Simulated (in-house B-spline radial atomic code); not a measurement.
**Hs¹⁸⁺: excited configurations in jj coupling**

Wanted: excitation energies of Hs¹⁸⁺ as differences of total energies (ΔSCF).

Method: Dirac-Hartree-Fock, average of configuration, Fermi nucleus, basis-set limit. Code: in-house B-spline radial atomic code version 1.

## Step 1: What is computed

```
element       : hassium (Z = 108)
charge        : +18
electrons     : 90
configuration : 1s2 2s2 2p6 3s2 3p6 3d10 4s2 4p6 4d10 4f14 5s2 5p6 5d10 5f-4 6s2 6p6
Hamiltonian   : Dirac-Coulomb
nucleus       : Fermi, rms radius 5.967 fm
```

In configurations, a minus sign after the shell means j = l − 1/2 and a plus sign j = l + 1/2; the count of electrons follows.

The configuration is taken from the isoelectronic series, and need not be the lowest at this charge.

Input settings:

```ini
Z = 108
electrons = 90.0
configuration = 1s2 2s2 2p6 3s2 3p6 3d10 4s2 4p6 4d10 4f14 5s2 5p6 5d10 5f-4 6s2 6p6
hamiltonian = dirac
method = hf
spin_polarised = False
nucleus = fermi
rms_radius = 5.966643181944908
mass_number = 269
atomic_mass = 269.133649
speed_of_light = 137.035999084
```

This reference run was done before. Its total energy is -42723.005988 hartree, and its levels are (the highest eight at most):

```
orbital  occupation  energy (eV)  <r> (bohr)
  5p1/2           2      -989.82      0.4932
  5p3/2           4      -811.43      0.5656
  5d3/2           4      -656.86      0.5960
  5d5/2           6      -621.06      0.6168
  6s1/2           2      -469.86      0.9100
  5f5/2           4      -442.25      0.6774
  6p1/2           2      -424.11      0.9432
  6p3/2           4      -368.43       1.067
```

## Step 2: 1s2 2s2 2p6 3s2 3p6 3d10 4s2 4p6 4d10 4f14 5s2 5p6 5d10 5f-1 5f+3 6s2 6p-1 6p+4 8s1

Input settings:

```ini
Z = 108
electrons = 90.0
configuration = 1s2 2s2 2p6 3s2 3p6 3d10 4s2 4p6 4d10 4f14 5s2 5p6 5d10 5f-1 5f+3 6s2 6p-1 6p+4 8s1
hamiltonian = dirac
method = hf
spin_polarised = False
nucleus = fermi
rms_radius = 5.966643181944908
mass_number = 269
atomic_mass = 269.133649
speed_of_light = 137.035999084
```

From the run's result record (rounded, not every field):

```text
status: converged
scf [iteration, energy, orbital gradient]:
  - [1, -42648.4861622, 3.47]
  - [2, -42706.2928824, 0.915]
  - [3, -42712.2852237, 0.288]
  - [4, -42712.8747447, 0.0967]
  - [5, -42712.9446393, 0.0301]
  - [6, -42712.9521107, 0.00725]
  - [7, -42712.9524089, 0.000193]
  - [8, -42712.9524091, 1.11e-05]
  - [9, -42712.9524091, 3.16e-07]
energy [hartree]: {"total": -42712.9524091, "kinetic": 58640.6112213, "nuclear": -114707.132703, "coulomb": 13961.2005805, "exact_exchange": -607.631508235}
breit [hartree]: {"gaunt": 76.85416, "retardation": -7.871034, "frequency_dependence": -2.172857}
qed [hartree]: {"self_energy": 71.57147, "uehling": -23.74497, "wichmann_kroll": 1.466773}
recoil [hartree]: 0.04419542
total_with_corrections [hartree]: -42596.8046727
orbitals [hartree, bohr; first row names the columns]:
  - ["name", "occ", "eps", "<r>"]
  - ["1s1/2", 2.0, -6428.2972, 0.010518]
  - ["2s1/2", 2.0, -1304.472, 0.043182]
  - ["2p1/2", 2.0, -1266.1048, 0.033928]
  - ["2p3/2", 4.0, -941.38805, 0.046572]
  - ["3s1/2", 2.0, -361.72638, 0.1138]
  - ["3p1/2", 2.0, -343.75278, 0.10571]
  - ["3p3/2", 4.0, -265.30828, 0.12814]
  - ["3d3/2", 4.0, -237.82496, 0.1096]
  - ["3d5/2", 6.0, -223.92499, 0.11584]
  - ["4s1/2", 2.0, -114.60989, 0.24422]
  - ["4p1/2", 2.0, -105.98387, 0.24031]
  - ["4p3/2", 4.0, -83.675088, 0.28058]
  - ["4d3/2", 4.0, -70.315184, 0.27256]
  - ["4d5/2", 6.0, -66.558465, 0.28367]
  - ["4f5/2", 6.0, -49.021077, 0.26381]
  - ["4f7/2", 8.0, -47.974664, 0.26892]
  - ["5s1/2", 2.0, -40.740745, 0.48345]
  - ["5p1/2", 2.0, -36.792588, 0.49299]
  - ["5p3/2", 4.0, -30.418567, 0.56476]
  - ["5d3/2", 4.0, -24.402342, 0.59346]
  - ["5d5/2", 6.0, -23.51244, 0.61501]
  - ["5f5/2", 1.0, -16.680134, 0.6733]
  - ["5f7/2", 3.0, -16.491691, 0.68406]
  - ["6s1/2", 2.0, -17.61395, 0.90428]
  - ["6p1/2", 1.0, -15.982618, 0.93721]
  - ["6p3/2", 4.0, -13.901563, 1.0577]
  - ["8s1/2", 1.0, -6.2217754, 2.3263]
sum_r [bohr^k]: {"-1": 1062.711, "1": 33.36848, "2": 25.45299}
energy_minus_base [hartree]: 10.0535788
energy_minus_base_with_corrections [hartree]: 10.0125735
```

Wall time 1.3 s (1 thread, shared host).

energy_minus_base is the energy less that of the reference run.

## Step 3: Configuration 1s2 2s2 2p6 3s2 3p6 3d10 4s2 4p6 4d10 4f14 5s2 5p6 5d10 5f-3 5f+1 6s2 6p6

Input settings:

```ini
Z = 108
electrons = 90.0
configuration = 1s2 2s2 2p6 3s2 3p6 3d10 4s2 4p6 4d10 4f14 5s2 5p6 5d10 5f-3 5f+1 6s2 6p6
hamiltonian = dirac
method = hf
spin_polarised = False
nucleus = fermi
rms_radius = 5.966643181944908
mass_number = 269
atomic_mass = 269.133649
speed_of_light = 137.035999084
```

Result record:

```text
status: converged
scf [iteration, energy, orbital gradient]:
  - [1, -42659.3792016, 3.46]
  - [2, -42716.0776422, 0.782]
  - [3, -42722.0556494, 0.263]
  - [4, -42722.6420538, 0.0964]
  - [5, -42722.7121198, 0.0258]
  - [6, -42722.7194548, 0.00753]
  - [7, -42722.7197724, 0.000286]
  - [8, -42722.7197729, 1.76e-05]
  - [9, -42722.7197729, 4.14e-07]
energy [hartree]: {"total": -42722.7197729, "kinetic": 58656.3478218, "nuclear": -114782.538708, "coulomb": 14012.9874387, "exact_exchange": -609.51632532}
breit [hartree]: {"gaunt": 76.89338, "retardation": -7.873408, "frequency_dependence": -2.171021}
qed [hartree]: {"self_energy": 71.56834, "uehling": -23.74497, "wichmann_kroll": 1.466823}
recoil [hartree]: 0.04416906
total_with_corrections [hartree]: -42606.5364548
orbitals [hartree, bohr; first row names the columns]:
  - ["name", "occ", "eps", "<r>"]
  - ["1s1/2", 2.0, -6427.6116, 0.010518]
  - ["2s1/2", 2.0, -1303.8292, 0.043182]
  - ["2p1/2", 2.0, -1265.4682, 0.033928]
  - ["2p3/2", 4.0, -940.74763, 0.046573]
  - ["3s1/2", 2.0, -361.11166, 0.1138]
  - ["3p1/2", 2.0, -343.16849, 0.10571]
  - ["3p3/2", 4.0, -264.68448, 0.12815]
  - ["3d3/2", 4.0, -237.25534, 0.10962]
  - ["3d5/2", 6.0, -223.28176, 0.11583]
  - ["4s1/2", 2.0, -114.02113, 0.24425]
  - ["4p1/2", 2.0, -105.41903, 0.24028]
  - ["4p3/2", 4.0, -83.089114, 0.28062]
  - ["4d3/2", 4.0, -69.748712, 0.27267]
  - ["4d5/2", 6.0, -65.967311, 0.2837]
  - ["4f5/2", 6.0, -48.489594, 0.26381]
  - ["4f7/2", 8.0, -47.353465, 0.26909]
  - ["5s1/2", 2.0, -40.197563, 0.48383]
  - ["5p1/2", 2.0, -36.349658, 0.493]
  - ["5p3/2", 4.0, -29.849757, 0.56564]
  - ["5d3/2", 4.0, -24.064521, 0.5958]
  - ["5d5/2", 6.0, -22.887202, 0.61667]
  - ["5f5/2", 3.0, -16.23768, 0.67736]
  - ["5f7/2", 1.0, -15.962975, 0.68829]
  - ["6s1/2", 2.0, -17.271246, 0.90985]
  - ["6p1/2", 2.0, -15.575187, 0.94354]
  - ["6p3/2", 4.0, -13.546417, 1.0668]
sum_r [bohr^k]: {"-1": 1063.409, "1": 32.06033, "2": 20.60988}
energy_minus_base [hartree]: 0.286215032
energy_minus_base_with_corrections [hartree]: 0.280791319
```

It took 1.1 s on 1 thread, shared host.

## Step 4: Run with 1s2 2s2 2p6 3s2 3p6 3d10 4s2 4p6 4d10 4f14 5s2 5p6 5d10 5f-1 5f+3 6s2 6p6

Input settings:

```ini
Z = 108
electrons = 90.0
configuration = 1s2 2s2 2p6 3s2 3p6 3d10 4s2 4p6 4d10 4f14 5s2 5p6 5d10 5f-1 5f+3 6s2 6p6
hamiltonian = dirac
method = hf
spin_polarised = False
nucleus = fermi
rms_radius = 5.966643181944908
mass_number = 269
atomic_mass = 269.133649
speed_of_light = 137.035999084
```

Result record:

```text
status: converged
scf [iteration, energy, orbital gradient]:
  - [1, -42659.0060475, 3.46]
  - [2, -42715.5804149, 0.781]
  - [3, -42721.5931735, 0.263]
  - [4, -42722.1817817, 0.0962]
  - [5, -42722.2518105, 0.0267]
  - [6, -42722.2592075, 0.00745]
  - [7, -42722.2595352, 0.000294]
  - [8, -42722.2595357, 1.8e-05]
  - [9, -42722.2595357, 4.01e-07]
energy [hartree]: {"total": -42722.2595357, "kinetic": 58655.1333511, "nuclear": -114778.527744, "coulomb": 14010.3877616, "exact_exchange": -609.252904216}
breit [hartree]: {"gaunt": 76.88268, "retardation": -7.873477, "frequency_dependence": -2.171315}
qed [hartree]: {"self_energy": 71.57016, "uehling": -23.74506, "wichmann_kroll": 1.466828}
recoil [hartree]: 0.0441703
total_with_corrections [hartree]: -42606.0855512
orbitals [hartree, bohr; first row names the columns]:
  - ["name", "occ", "eps", "<r>"]
  - ["1s1/2", 2.0, -6427.6498, 0.010518]
  - ["2s1/2", 2.0, -1303.8693, 0.043182]
  - ["2p1/2", 2.0, -1265.5073, 0.033928]
  - ["2p3/2", 4.0, -940.78881, 0.046573]
  - ["3s1/2", 2.0, -361.14813, 0.1138]
  - ["3p1/2", 2.0, -343.18429, 0.10571]
  - ["3p3/2", 4.0, -264.73296, 0.12815]
  - ["3d3/2", 4.0, -237.24969, 0.1096]
  - ["3d5/2", 6.0, -223.34823, 0.11584]
  - ["4s1/2", 2.0, -114.05046, 0.24425]
  - ["4p1/2", 2.0, -105.43847, 0.24029]
  - ["4p3/2", 4.0, -83.120828, 0.28063]
  - ["4d3/2", 4.0, -69.764139, 0.27262]
  - ["4d5/2", 6.0, -66.004335, 0.28373]
  - ["4f5/2", 6.0, -48.4673, 0.26388]
  - ["4f7/2", 8.0, -47.418933, 0.269]
  - ["5s1/2", 2.0, -40.21851, 0.48376]
  - ["5p1/2", 2.0, -36.296869, 0.49252]
  - ["5p3/2", 4.0, -29.908955, 0.56562]
  - ["5d3/2", 4.0, -23.913697, 0.59541]
  - ["5d5/2", 6.0, -23.013018, 0.61649]
  - ["5f5/2", 1.0, -16.207123, 0.67733]
  - ["5f7/2", 3.0, -16.00786, 0.68758]
  - ["6s1/2", 2.0, -17.278825, 0.90957]
  - ["6p1/2", 2.0, -15.553365, 0.94435]
  - ["6p3/2", 4.0, -13.559559, 1.0659]
sum_r [bohr^k]: {"-1": 1063.372, "1": 32.07367, "2": 20.62907}
energy_minus_base [hartree]: 0.746452176
energy_minus_base_with_corrections [hartree]: 0.73169501
```

It took 1.1 s on 1 thread, shared host.

## Step 5: Configuration 1s2 2s2 2p6 3s2 3p6 3d10 4s2 4p6 4d10 4f14 5s2 5p6 5d10 5f-2 5f+2 6s2 6p6

Input settings:

```ini
Z = 108
electrons = 90.0
configuration = 1s2 2s2 2p6 3s2 3p6 3d10 4s2 4p6 4d10 4f14 5s2 5p6 5d10 5f-2 5f+2 6s2 6p6
hamiltonian = dirac
method = hf
spin_polarised = False
nucleus = fermi
rms_radius = 5.966643181944908
mass_number = 269
atomic_mass = 269.133649
speed_of_light = 137.035999084
```

Result record:

```text
status: converged
scf [iteration, energy, orbital gradient]:
  - [1, -42659.1791074, 3.46]
  - [2, -42715.7493641, 0.783]
  - [3, -42721.801223, 0.262]
  - [4, -42722.3930598, 0.0959]
  - [5, -42722.463136, 0.0262]
  - [6, -42722.4706143, 0.00752]
  - [7, -42722.4709461, 0.000295]
  - [8, -42722.4709466, 1.79e-05]
  - [9, -42722.4709466, 3.77e-07]
energy [hartree]: {"total": -42722.4709466, "kinetic": 58655.723759, "nuclear": -114780.481868, "coulomb": 14011.4263809, "exact_exchange": -609.139218493}
breit [hartree]: {"gaunt": 76.88778, "retardation": -7.873443, "frequency_dependence": -2.171168}
qed [hartree]: {"self_energy": 71.56925, "uehling": -23.74501, "wichmann_kroll": 1.466826}
recoil [hartree]: 0.04416966
total_with_corrections [hartree]: -42606.2925484
orbitals [hartree, bohr; first row names the columns]:
  - ["name", "occ", "eps", "<r>"]
  - ["1s1/2", 2.0, -6427.6312, 0.010518]
  - ["2s1/2", 2.0, -1303.8498, 0.043182]
  - ["2p1/2", 2.0, -1265.4882, 0.033928]
  - ["2p3/2", 4.0, -940.76873, 0.046573]
  - ["3s1/2", 2.0, -361.13042, 0.1138]
  - ["3p1/2", 2.0, -343.17692, 0.10571]
  - ["3p3/2", 4.0, -264.70924, 0.12815]
  - ["3d3/2", 4.0, -237.25305, 0.10961]
  - ["3d5/2", 6.0, -223.31551, 0.11584]
  - ["4s1/2", 2.0, -114.03625, 0.24425]
  - ["4p1/2", 2.0, -105.42921, 0.24029]
  - ["4p3/2", 4.0, -83.105402, 0.28062]
  - ["4d3/2", 4.0, -69.756862, 0.27264]
  - ["4d5/2", 6.0, -65.986248, 0.28371]
  - ["4f5/2", 6.0, -48.478886, 0.26384]
  - ["4f7/2", 8.0, -47.386619, 0.26904]
  - ["5s1/2", 2.0, -40.208355, 0.4838]
  - ["5p1/2", 2.0, -36.323577, 0.49276]
  - ["5p3/2", 4.0, -29.879619, 0.56563]
  - ["5d3/2", 4.0, -23.989373, 0.5956]
  - ["5d5/2", 6.0, -22.95034, 0.61658]
  - ["5f5/2", 2.0, -16.22263, 0.67734]
  - ["5f7/2", 2.0, -15.985634, 0.68793]
  - ["6s1/2", 2.0, -17.27517, 0.90971]
  - ["6p1/2", 2.0, -15.564401, 0.94394]
  - ["6p3/2", 4.0, -13.553083, 1.0664]
sum_r [bohr^k]: {"-1": 1063.39, "1": 32.06724, "2": 20.61987}
energy_minus_base [hartree]: 0.535041293
energy_minus_base_with_corrections [hartree]: 0.524697807
```

It took 1.1 s on 1 thread, shared host.

## Step 6: The excitation energies

| net move | configuration | energy above the reference (eV) | with Breit, QED, recoil (eV) | largest <r> (bohr) |
| --- | --- | --- | --- | --- |
| 5f5/2 → 5f7/2 | 1s2 2s2 2p6 3s2 3p6 3d10 4s2 4p6 4d10 4f14 5s2 5p6 5d10 5f-3 5f+1 6s2 6p6 | 7.788 | 7.641 | 1.07 |
| 2×5f5/2 → 2×5f7/2 | 1s2 2s2 2p6 3s2 3p6 3d10 4s2 4p6 4d10 4f14 5s2 5p6 5d10 5f-2 5f+2 6s2 6p6 | 14.559 | 14.278 | 1.07 |
| 3×5f5/2 → 3×5f7/2 | 1s2 2s2 2p6 3s2 3p6 3d10 4s2 4p6 4d10 4f14 5s2 5p6 5d10 5f-1 5f+3 6s2 6p6 | 20.312 | 19.910 | 1.07 |
| 3×5f5/2, 6p1/2 → 3×5f7/2, 8s | 1s2 2s2 2p6 3s2 3p6 3d10 4s2 4p6 4d10 4f14 5s2 5p6 5d10 5f-1 5f+3 6s2 6p-1 6p+4 8s1 | 273.57 | 272.46 | 2.33 |

What this shows: The energies run from 7.788 eV (5f5/2 → 5f7/2) to 273.57 eV (3×5f5/2, 6p1/2 → 3×5f7/2, 8s). These are averages over configurations, without correlation, not spectroscopic levels.
